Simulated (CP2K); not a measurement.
# CH4BFO (SMILES OCBF): BLYP-D3(BJ)/DZVP-MOLOPT-SR-GTH (core potential)

What is the energy change on altering one bond length of CH4BFO at BLYP-D3(BJ)/DZVP-MOLOPT-SR-GTH (core potential)? 

The calculation is run with CP2K 2026.2.

1 further run of the same task is left out (set aside as unsound or not needed).

### Step 1. The structure to begin with

The species is CH4BFO (8 atoms), meant as a singlet with charge 0. SMILES: `OCBF`. The shape is that of a PBE0-D4/def2-TZVP optimisation. This is one conformer, not always the lowest.

Bond lengths: O1–C2 1.408 Å, C2–B3 1.560 Å, B3–F4 1.317 Å, O1–H5 0.959 Å, C2–H6 1.105 Å, C2–H7 1.105 Å, B3–H8 1.201 Å. Angles: O1–C2–B3 113.4°, C2–B3–F4 121.5°, O1–C2–H6 112.5°, O1–C2–H7 112.5°, B3–C2–H6 106.7°, B3–C2–H7 106.6°, C2–O1–H5 108.9°, C2–B3–H8 120.7°, F4–B3–H8 117.8°, H6–C2–H7 104.5°.

### Step 2. The energy at BLYP-D3(BJ)/DZVP-MOLOPT-SR-GTH (core potential)

Contents of molecule.xyz:

```xyz
8

O     -1.240500     0.762600    -0.169300
C      0.117900     0.425000    -0.013600
B      0.368600    -1.112000     0.076000
F     -0.622900    -1.976700     0.007200
H     -1.319100     1.717500    -0.217300
H      0.563100     0.872000     0.893700
H      0.744200     0.799800    -0.843400
H      1.481000    -1.545400     0.210800
```

Contents of job.inp:

```
&GLOBAL
 PROJECT job
 RUN_TYPE ENERGY
 PRINT_LEVEL MEDIUM
&END GLOBAL

&FORCE_EVAL
 METHOD QUICKSTEP
 &DFT
  BASIS_SET_FILE_NAME BASIS_MOLOPT
  POTENTIAL_FILE_NAME GTH_POTENTIALS
  # Quickstep
  &QS
   METHOD GPW
   EPS_DEFAULT 1.0E-10
  &END QS
  # plane-wave cutoff in Ry
  &MGRID
   CUTOFF 400
   REL_CUTOFF 50
   NGRIDS 4
  &END MGRID
  &POISSON
   PERIODIC NONE
   POISSON_SOLVER MULTIPOLE
  &END POISSON
  &SCF
   SCF_GUESS ATOMIC
   EPS_SCF 1.0E-06
   MAX_SCF 30
   &OT
    MINIMIZER DIIS
    PRECONDITIONER FULL_ALL
   &END OT
   &OUTER_SCF
    EPS_SCF 1.0E-06
    MAX_SCF 10
   &END OUTER_SCF
  &END SCF
  &XC
   &XC_FUNCTIONAL BLYP
   &END XC_FUNCTIONAL
   &VDW_POTENTIAL
    POTENTIAL_TYPE PAIR_POTENTIAL
    &PAIR_POTENTIAL
     TYPE DFTD3(BJ)
     PARAMETER_FILE_NAME dftd3.dat
     REFERENCE_FUNCTIONAL BLYP
     R_CUTOFF 15
    &END PAIR_POTENTIAL
   &END VDW_POTENTIAL
  &END XC
  &PRINT
   &MOMENTS
    PERIODIC F
    REFERENCE COM
    MAX_MOMENT 1
   &END MOMENTS
   &MO_CUBES
    NLUMO 3
    NHOMO -1
    WRITE_CUBE F
   &END MO_CUBES
   &HIRSHFELD OFF
   &END HIRSHFELD
  &END PRINT
 &END DFT
 # structure
 &SUBSYS
  # box in angstrom
  &CELL
   ABC 9.8 10.7 8.7
   PERIODIC NONE
  &END CELL
  &TOPOLOGY
   COORD_FILE_NAME molecule.xyz
   COORD_FILE_FORMAT XYZ
   &CENTER_COORDINATES
   &END CENTER_COORDINATES
  &END TOPOLOGY
  &KIND O
   BASIS_SET DZVP-MOLOPT-SR-GTH-q6
   POTENTIAL GTH-BLYP-q6
  &END KIND
  &KIND C
   BASIS_SET DZVP-MOLOPT-SR-GTH-q4
   POTENTIAL GTH-BLYP-q4
  &END KIND
  &KIND B
   BASIS_SET DZVP-MOLOPT-SR-GTH-q3
   POTENTIAL GTH-BLYP-q3
  &END KIND
  &KIND F
   BASIS_SET DZVP-MOLOPT-SR-GTH-q7
   POTENTIAL GTH-BLYP-q7
  &END KIND
  &KIND H
   BASIS_SET DZVP-MOLOPT-SR-GTH-q1
   POTENTIAL GTH-BLYP-q1
  &END KIND
 &END SUBSYS
&END FORCE_EVAL
```

Launch:

```sh
OMP_NUM_THREADS=1 cp2k.psmp -i job.inp -o job.out
```

Standard output:

```text
CP2K| version string:                                       CP2K version 2026.2
[...]
 GLOBAL| Method name                                                        CP2K
[...]
 GLOBAL| Run type                                                         ENERGY
[...]
 DFT| Spin restricted Kohn-Sham (RKS) calculation                            RKS
 DFT| Multiplicity                                                             1
[...]
 DFT| Charge                                                                   0
[...]
 FUNCTIONAL| BECKE88:
 FUNCTIONAL| LYP:
[...]
 QS| Method:                                                                 GPW
[...]
 QS| Density cutoff [a.u.]:                                                200.0
[...]
 QS| Relative density cutoff [a.u.]:                                        25.0
[...]
                             - Atoms:                                          8
[...]
                             - Spherical basis functions:                     72
[...]
 Number of electrons:                                                         24
[...]
     1 OT DIIS     0.15E+00    0.7     0.20554757       -48.9238753751 -4.89E+01
[...]
    21 OT DIIS     0.15E+00    0.7     0.00000094       -51.1391436495 -5.93E-11
  *** SCF run converged in    21 steps ***
[...]
  Overlap energy of the core charge distribution:               0.00000369587988
  Self energy of the core charge distribution:               -131.33948524821824
  Core Hamiltonian energy:                                     38.45767753158302
  Hartree energy:                                              54.14552892002268
  Exchange-correlation energy:                                -12.39498020852445
  Dispersion energy:                                           -0.00788834022331
  Total energy:                                               -51.13914364948042
[...]
                     Mulliken Population Analysis
 #  Atom  Element  Kind  Atomic population                           Net charge
       1     O        1          6.229519                             -0.229519
       2     C        2          4.147615                             -0.147615
       3     B        3          2.774745                              0.225255
       4     F        4          7.186297                             -0.186297
       5     H        5          0.863173                              0.136827
       6     H        5          0.928277                              0.071723
       7     H        5          0.928276                              0.071724
       8     H        5          0.942099                              0.057901
 # Total charge                             24.000000                  0.000000
[...]
  Dipole moment [Debye]
    X=  0.1570949E+01 Y=  0.2053279E+01 Z=  0.7870871E-01  Total=      2.5865096
[...]
 HOMO - LUMO gap [eV] :    5.195620
 ENERGY| Total FORCE_EVAL ( QS ) energy [hartree]            -51.139143649480424
[...]
```

Wall time 17 s (1 thread of Arm Neoverse V2, shared host); peak memory 0.76 GiB.

### Step 3. The distorted shape, same level

Contents of molecule.xyz:

```xyz
8

O     -1.216922     0.476160    -0.154902
C      0.141478     0.138560     0.000798
B      0.392178    -1.398440     0.090398
F     -0.599322    -2.263140     0.021598
H     -1.319100     1.717500    -0.217300
H      0.586678     0.585560     0.908098
H      0.767778     0.513360    -0.829002
H      1.504578    -1.831840     0.225198
```

Contents of run.inp:

```
&GLOBAL
  PROJECT run
  RUN_TYPE ENERGY
  PRINT_LEVEL MEDIUM
&END
&FORCE_EVAL
  METHOD QUICKSTEP
  &DFT
    BASIS_SET_FILE_NAME BASIS_MOLOPT
    POTENTIAL_FILE_NAME GTH_POTENTIALS
    CHARGE 0
    MULTIPLICITY 1
    &QS
      METHOD GPW
      EPS_DEFAULT 1.0E-10
    &END
    &MGRID
      CUTOFF 400
      REL_CUTOFF 50
      NGRIDS 4
    &END
    &POISSON
      PERIODIC NONE
      POISSON_SOLVER MULTIPOLE
    &END
    &SCF
      SCF_GUESS ATOMIC
      EPS_SCF 1.0E-06
      MAX_SCF 80
      ADDED_MOS 10
      &DIAGONALIZATION
        ALGORITHM STANDARD
      &END
      &MIXING
        METHOD BROYDEN_MIXING
        ALPHA 0.3
        NBUFFER 8
      &END
    &END
    &XC
      &XC_FUNCTIONAL BLYP
      &END
      &VDW_POTENTIAL
        POTENTIAL_TYPE PAIR_POTENTIAL
        &PAIR_POTENTIAL
          TYPE DFTD3(BJ)
          PARAMETER_FILE_NAME dftd3.dat
          REFERENCE_FUNCTIONAL BLYP
          R_CUTOFF 15
        &END
      &END
    &END
    &PRINT
      &MOMENTS
        PERIODIC F
        REFERENCE COM
        MAX_MOMENT 1
      &END
      &MO ON
        ENERGIES T
        OCCUPATION_NUMBERS T
        NDIGITS 6
        &EACH
          QS_SCF 0
        &END
        ADD_LAST NUMERIC
      &END
      &HIRSHFELD OFF
      &END
    &END
  &END
  &SUBSYS
    &CELL
      ABC [angstrom] 9.8 11 8.7
      PERIODIC NONE
    &END
    &TOPOLOGY
      COORD_FILE_NAME molecule.xyz
      COORD_FILE_FORMAT XYZ
      &CENTER_COORDINATES
      &END
    &END
    &KIND O
      BASIS_SET DZVP-MOLOPT-SR-GTH-q6
      POTENTIAL GTH-BLYP-q6
    &END
    &KIND C
      BASIS_SET DZVP-MOLOPT-SR-GTH-q4
      POTENTIAL GTH-BLYP-q4
    &END
    &KIND B
      BASIS_SET DZVP-MOLOPT-SR-GTH-q3
      POTENTIAL GTH-BLYP-q3
    &END
    &KIND F
      BASIS_SET DZVP-MOLOPT-SR-GTH-q7
      POTENTIAL GTH-BLYP-q7
    &END
    &KIND H
      BASIS_SET DZVP-MOLOPT-SR-GTH-q1
      POTENTIAL GTH-BLYP-q1
    &END
  &END
&END
```

Launch:

```sh
OMP_NUM_THREADS=1 cp2k.psmp -i run.inp -o run.out
```

Standard output:

```text
CP2K| version string:                                       CP2K version 2026.2
[...]
 GLOBAL| Method name                                                        CP2K
[...]
 GLOBAL| Run type                                                         ENERGY
[...]
 DFT| Spin restricted Kohn-Sham (RKS) calculation                            RKS
 DFT| Multiplicity                                                             1
[...]
 DFT| Charge                                                                   0
[...]
 FUNCTIONAL| BECKE88:
 FUNCTIONAL| LYP:
[...]
 QS| Method:                                                                 GPW
[...]
 QS| Density cutoff [a.u.]:                                                200.0
[...]
 QS| Relative density cutoff [a.u.]:                                        25.0
[...]
                             - Atoms:                                          8
[...]
                             - Spherical basis functions:                     72
[...]
 Number of electrons:                                                         24
[...]
     1 NoMix/Diag. 0.30E+00    0.7     1.35652254       -50.4484389057 -5.04E+01
[...]
    52 Broy./Diag. 0.30E+00    0.9     0.00000025       -51.1019181434  2.28E-06
  *** SCF run converged in    52 steps ***
[...]
  Overlap energy of the core charge distribution:               0.00000366709023
  Self energy of the core charge distribution:               -131.33948524821824
  Core Hamiltonian energy:                                     38.14272235468612
  Hartree energy:                                              54.39966870993539
  Exchange-correlation energy:                                -12.29678126639730
  Dispersion energy:                                           -0.00804636048527
  Total energy:                                               -51.10191814338906
[...]
                     Mulliken Population Analysis
 #  Atom  Element  Kind  Atomic population                           Net charge
       1     O        1          6.351338                             -0.351338
       2     C        2          4.134987                             -0.134987
       3     B        3          2.776878                              0.223122
       4     F        4          7.186164                             -0.186164
       5     H        5          0.752149                              0.247851
       6     H        5          0.928528                              0.071472
       7     H        5          0.928521                              0.071479
       8     H        5          0.941435                              0.058565
 # Total charge                             24.000000                  0.000000
[...]
  Dipole moment [Debye]
    X=  0.1547781E+01 Y=  0.2226242E+01 Z=  0.6937093E-01  Total=      2.7123039
 ENERGY| Total FORCE_EVAL ( QS ) energy [hartree]            -51.101918143389064
[...]
```

Run time: 46 s. Hardware: 1 thread of Arm Neoverse V2, shared host; peak memory 1.3 GiB.

### Step 4. Outcome

Level: BLYP-D3(BJ)/DZVP-MOLOPT-SR-GTH (core potential).

| quantity | value |
| --- | --- |
| first shape: total energy | -51.13914 Eh |
| first shape: dipole moment | 2.59 D |
| first shape: HOMO energy | -6.39 eV |
| first shape: LUMO energy | -1.20 eV |
| first shape: HOMO–LUMO gap | 5.20 eV |
| first shape: dispersion energy | -20.71 kJ/mol |
| distorted shape: total energy | -51.10192 Eh |
| distorted shape: dipole moment | 2.71 D |
| distorted shape: HOMO energy | -6.14 eV |
| distorted shape: LUMO energy | -1.18 eV |
| distorted shape: HOMO–LUMO gap | 4.96 eV |
| distorted shape: dispersion energy | -21.13 kJ/mol |
| energy change with the O1–H5 bond stretched from 0.959 to 1.247 Å | 1.013 eV |

In words: With the O1–H5 bond stretched from 0.959 to 1.247 Å the energy rises by 1.01 eV (98 kJ/mol). The first shape isn't relaxed at this level, so the change isn't measured from a minimum.
